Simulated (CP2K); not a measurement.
# GFN1-xTB run of C2H6Sn (SMILES [CH3][Sn][CH3])

What is the energy change on altering one bond length of C2H6Sn at GFN1-xTB? 

The results are computed with CP2K 2026.2.

1 further run of the same task is left out (set aside as unsound or not needed).

## 1. Starting point

C2H6Sn: 9 atoms, total charge 0, spin state singlet. SMILES: `[CH3][Sn][CH3]`. The shape comes from GFN2-xTB, which is rough for such elements, and wasn't checked as a minimum.

Bond lengths: C1–Sn2 2.262 Å, Sn2–C3 2.262 Å, C1–H4 1.090 Å, C1–H5 1.089 Å, C1–H6 1.089 Å, C3–H7 1.090 Å, C3–H8 1.090 Å, C3–H9 1.090 Å. Some angles: C1–Sn2–C3 93.4°, Sn2–C1–H4 110.6°, Sn2–C1–H5 113.6°, Sn2–C1–H6 110.5°, Sn2–C3–H7 110.6°, Sn2–C3–H8 113.6°, Sn2–C3–H9 110.7°, H4–C1–H5 107.4°, H4–C1–H6 107.0°, H5–C1–H6 107.5°.

## 2. The energy at GFN1-xTB

Input file molecule.pdb:

```
HETATM    1 C    MOL A   1      -0.840   1.072  -0.925  1.00  0.00           C
HETATM    2 Sn   MOL A   1       1.319   0.424  -0.739  1.00  0.00          SN
HETATM    3 C    MOL A   1       0.871  -1.061   0.908  1.00  0.00           C
HETATM    4 H    MOL A   1      -1.478   0.220  -1.160  1.00  0.00           H
HETATM    5 H    MOL A   1      -1.004   1.824  -1.696  1.00  0.00           H
HETATM    6 H    MOL A   1      -1.197   1.486   0.017  1.00  0.00           H
HETATM    7 H    MOL A   1       0.164  -1.815   0.562  1.00  0.00           H
HETATM    8 H    MOL A   1       1.753  -1.587   1.273  1.00  0.00           H
HETATM    9 H    MOL A   1       0.411  -0.563   1.761  1.00  0.00           H
END
```

Input file molecule.inp:

```
&GLOBAL
 PROJECT_NAME molecule
 RUN_TYPE ENERGY
 PRINT_LEVEL MEDIUM
&END
&FORCE_EVAL
 METHOD Quickstep
 &DFT
  &QS
   METHOD XTB
   EPS_DEFAULT 1.0E-10
   &XTB
    GFN_TYPE 1
    CHECK_ATOMIC_CHARGES F
   &END
  &END
  &POISSON
   PERIODIC NONE
   POISSON_SOLVER ANALYTIC
  &END
  &SCF
   SCF_GUESS ATOMIC
   EPS_SCF 1.0E-06
   MAX_SCF 80
   &DIAGONALIZATION
    ALGORITHM STANDARD
   &END
   &MIXING
    METHOD BROYDEN_MIXING
    ALPHA 0.3
    NBUFFER 8
   &END
  &END
  &PRINT
   &MOMENTS
    PERIODIC F
    REFERENCE COM
    MAX_MOMENT 1
   &END
   &MO ON
    ENERGIES T
    OCCUPATION_NUMBERS T
    NDIGITS 6
    &EACH
     QS_SCF 0
    &END
    ADD_LAST NUMERIC
   &END
   &HIRSHFELD OFF
   &END
  &END
 &END
 &SUBSYS
  &CELL
   ABC 19.2 19.6 19.5
   PERIODIC NONE
  &END
  &TOPOLOGY
   COORD_FILE_NAME molecule.pdb
   COORD_FILE_FORMAT PDB
   CONN_FILE_FORMAT OFF
   &CENTER_COORDINATES
   &END
  &END
 &END
&END
```

On the command line:

```
$ OMP_NUM_THREADS=1 cp2k.psmp -i molecule.inp -o molecule.out
```

What it wrote:

```text
CP2K| version string:                                       CP2K version 2026.2
[...]
 GLOBAL| Method name                                                        CP2K
[...]
 GLOBAL| Run type                                                         ENERGY
[...]
                             - Atoms:                                          9
[...]
                             - Spherical basis functions:                     29
[...]
 Number of electrons:                                                         18
[...]
     1 NoMix/Diag. 0.30E+00    0.0     0.39153010        -9.8871456185 -9.89E+00
[...]
    18 Broy./Diag. 0.30E+00    0.0     0.00000093        -9.9161415850 -9.54E-08
  *** SCF run converged in    18 steps ***
[...]
 TB_DIPOLE| Moment [Debye]          1.66650045       0.53640910      -0.93481852
 TB_DIPOLE| Derivative [a.u.]       0.00000000       0.00000000       0.00000000
[...]
 ENERGY| Total FORCE_EVAL ( QS ) energy [hartree]             -9.916141585030370
[...]
```

Wall time 0.26 s (1 thread of Arm Neoverse V2, shared host).

## 3. The distorted shape, same level

Input file molecule.pdb:

```
HETATM    1 C    MOL A   1      -0.625   0.823  -1.491  1.00  0.00           C
HETATM    2 Sn   MOL A   1       1.534   0.175  -1.304  1.00  0.00          SN
HETATM    3 C    MOL A   1       1.086  -1.310   0.342  1.00  0.00           C
HETATM    4 H    MOL A   1      -1.264  -0.028  -1.725  1.00  0.00           H
HETATM    5 H    MOL A   1      -0.789   1.576  -2.261  1.00  0.00           H
HETATM    6 H    MOL A   1      -1.197   1.486   0.017  1.00  0.00           H
HETATM    7 H    MOL A   1       0.379  -2.063  -0.004  1.00  0.00           H
HETATM    8 H    MOL A   1       1.968  -1.836   0.707  1.00  0.00           H
HETATM    9 H    MOL A   1       0.626  -0.812   1.195  1.00  0.00           H
END
```

Input file job.inp:

```
&GLOBAL
  PROJECT job
  RUN_TYPE ENERGY
  PRINT_LEVEL MEDIUM
&END GLOBAL

&FORCE_EVAL
  METHOD QUICKSTEP
  &DFT
    # Quickstep
    &QS
      METHOD XTB
      EPS_DEFAULT 1.0E-10
      &XTB
        GFN_TYPE 1
        CHECK_ATOMIC_CHARGES F
      &END XTB
    &END QS
    # isolated system
    &POISSON
      PERIODIC NONE
      POISSON_SOLVER ANALYTIC
    &END POISSON
    &SCF
      SCF_GUESS ATOMIC
      EPS_SCF 1.0E-06
      MAX_SCF 80
      &DIAGONALIZATION
        ALGORITHM STANDARD
      &END DIAGONALIZATION
      &MIXING
        METHOD BROYDEN_MIXING
        ALPHA 0.3
        NBUFFER 8
      &END MIXING
    &END SCF
    # extra output
    &PRINT
      &MOMENTS
        PERIODIC F
        REFERENCE COM
        MAX_MOMENT 1
      &END MOMENTS
      &MO ON
        ENERGIES T
        OCCUPATION_NUMBERS T
        NDIGITS 6
        &EACH
          QS_SCF 0
        &END EACH
        ADD_LAST NUMERIC
      &END MO
      &HIRSHFELD OFF
      &END HIRSHFELD
    &END PRINT
  &END DFT
  &SUBSYS
    # box in angstrom
    &CELL
      ABC 19.2 19.6 19.5
      PERIODIC NONE
    &END CELL
    &TOPOLOGY
      COORD_FILE_NAME molecule.pdb
      COORD_FILE_FORMAT PDB
      CONN_FILE_FORMAT OFF
      &CENTER_COORDINATES
      &END CENTER_COORDINATES
    &END TOPOLOGY
  &END SUBSYS
&END FORCE_EVAL
```

On the command line:

```
$ OMP_NUM_THREADS=1 cp2k.psmp job.inp > job.out
```

What it wrote:

```text
CP2K| version string:                                       CP2K version 2026.2
[...]
 GLOBAL| Method name                                                        CP2K
[...]
 GLOBAL| Run type                                                         ENERGY
[...]
                             - Atoms:                                          9
[...]
                             - Spherical basis functions:                     29
[...]
 Number of electrons:                                                         18
[...]
     1 NoMix/Diag. 0.30E+00    0.0     0.37422643        -9.7980351211 -9.80E+00
[...]
    28 Broy./Diag. 0.30E+00    0.0     0.00000095        -9.8259892982  1.25E-07
  *** SCF run converged in    28 steps ***
[...]
 TB_DIPOLE| Moment [Debye]          1.77349495       0.38560289      -1.21960832
 TB_DIPOLE| Derivative [a.u.]       0.00000000       0.00000000       0.00000000
[...]
 ENERGY| Total FORCE_EVAL ( QS ) energy [hartree]             -9.825989298198188
[...]
```

Wall time 0.28 s (1 thread of Arm Neoverse V2, shared host).

## 4. Outcome

Level: GFN1-xTB.

| quantity | value |
| --- | --- |
| first shape: total energy | -9.91614 Eh |
| first shape: dipole moment (from atomic charges alone) | 1.98 D |
| first shape: HOMO energy | -10.71 eV |
| first shape: dispersion energy | -6.52 kJ/mol |
| distorted shape: total energy | -9.82599 Eh |
| distorted shape: dipole moment (from atomic charges alone) | 2.19 D |
| distorted shape: HOMO energy | -10.78 eV |
| distorted shape: dispersion energy | -7.34 kJ/mol |
| energy change with the C1–H6 bond stretched from 1.089 to 1.744 Å | 2.453 eV |

What this shows: One bond (distorted shape) is far stretched, which a spin-restricted single reference describes badly. With the C1–H6 bond stretched from 1.089 to 1.744 Å the energy rises by 2.45 eV (57 kcal/mol). The first shape isn't relaxed at this level, so the change isn't measured from a minimum. A restricted reference can't describe the breaking bond well at this length. The dipole (first shape) comes from point charges on the atoms alone, without atomic dipoles, so it is partial. The dipole (distorted shape) comes from point charges on the atoms alone, without atomic dipoles, so it is partial.
